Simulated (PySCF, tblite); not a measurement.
**C₂H₁₁NO₂Si₃: geometry, infrared bands and NMR shifts**

What infrared bands and NMR shifts should C₂H₁₁NO₂Si₃ (`N[Si@@H]([SiH3])C(=O)CO[SiH3]`) show?

Computed with tblite 0.8.0 and PySCF 2.14.0, with density-fitted response routines of our own, on a single molecule in the gas phase. Atoms are numbered from 0 throughout.

## 1. Starting geometry

19 atoms, charge 0, multiplicity 1; geometry from: force field or distance geometry start.

Bonds of the start (Å): N0–Si1 1.72, Si1–Si2 2.32, Si1–C3 1.90, C3–O4 1.24, C3–C5 1.51, C5–O6 1.42, O6–Si7 1.67, N0–H8 1.02, N0–H9 1.03, Si1–H10 1.48, Si2–H11 1.49, Si2–H12 1.50, Si2–H13 1.49, C5–H14 1.09, C5–H15 1.11, Si7–H16 1.48, Si7–H17 1.47, Si7–H18 1.48.

## 2. Relaxing the molecule with GFN2-xTB

What the job is given:

```
{"job": {"kind": "relax", "xc": "GFN2-xTB", "basis": "xTB"}, "charge": 0, "multiplicity": 1}
N     -2.882600    -1.441200    -0.560000
Si    -1.450900    -0.492800    -0.493600
Si    -1.831900     1.747200    -0.042100
C     -0.278400    -1.096100     0.869800
O     -0.794000    -1.741600     1.800400
C      1.207700    -0.886500     0.724500
O      1.505900     0.450900     0.350500
Si     3.110400     0.907000     0.256400
H     -2.638400    -2.394300    -0.819600
H     -3.256800    -1.525000     0.397200
H     -0.824500    -0.674400    -1.822700
H     -2.453300     1.919200     1.304400
H     -2.786600     2.324700    -1.038600
H     -0.584500     2.551800    -0.104000
H      1.579100    -1.586400    -0.022700
H      1.669400    -1.118100     1.709200
H      3.734000     0.745300     1.587000
H      3.186200     2.304400    -0.199400
H      3.779500     0.015100    -0.714700
```

The run is started by

```sh
$ OMP_NUM_THREADS=1 python probes_run.py task.json out
```

The driver reads the jobs from task.json and runs them one after another.

**Question.** This job is followed by: GFN2-xTB harmonic vibrations, gas phase; GIAO PBE0/pcSseg-1 NMR shielding, non-relativistic, gas phase. What will the session give for the following? strongest single infrared mode (GFN2-xTB); zero-point energy (GFN2-xTB); ¹³C shifts against TMS (PBE0/pcSseg-1); ¹H shifts against TMS (PBE0/pcSseg-1, means over atoms taken as alike); ¹⁵N shifts against NH3 (PBE0/pcSseg-1); ²⁹Si shifts against TMS (PBE0/pcSseg-1); ¹⁷O shifts against H2O (PBE0/pcSseg-1).

As calculated:

| quantity | value |
| --- | --- |
| strongest single infrared mode (GFN2-xTB) | 2189 cm⁻¹, 426 km/mol |
| zero-point energy (GFN2-xTB) | 76.3 kcal/mol |
| ¹³C shifts against TMS (PBE0/pcSseg-1) | 257.1, 78.8 ppm |
| ¹H shifts against TMS (PBE0/pcSseg-1, means over atoms taken as alike) | 5.73, 4.97, 4.19, 4.19, 3.43, 0.21 ppm |
| ¹⁵N shifts against NH3 (PBE0/pcSseg-1) | -2.1 ppm |
| ²⁹Si shifts against TMS (PBE0/pcSseg-1) | -34.1, -54.8, -117.1 ppm |
| ¹⁷O shifts against H2O (PBE0/pcSseg-1) | 810.3, 6.0 ppm |

In words: The optimisation took 190 steps and gained 0.526 eV; among the close pairs (by a distance rule), O6–Si7 changed most, from 1.671 to 1.627 Å. The lowest mode is imaginary (29i cm⁻¹), so the xTB geometry is not a minimum. The strongest single mode, at 2189 cm⁻¹, moves mainly H12 and H11. Unscaled tight-binding wavenumbers are off by several per cent, some by more. Its intensities can rank the bands wrongly. At PBE0/pcSseg-1: The largest span, 1727 ppm, is at O4, where the paramagnetic term is -870 ppm.

Wall time with 19 atoms in the input: PBE0/pcSseg-1 NMR shielding in PySCF, 68 s, on one thread of Arm Neoverse N1. The hosts were shared with other jobs.
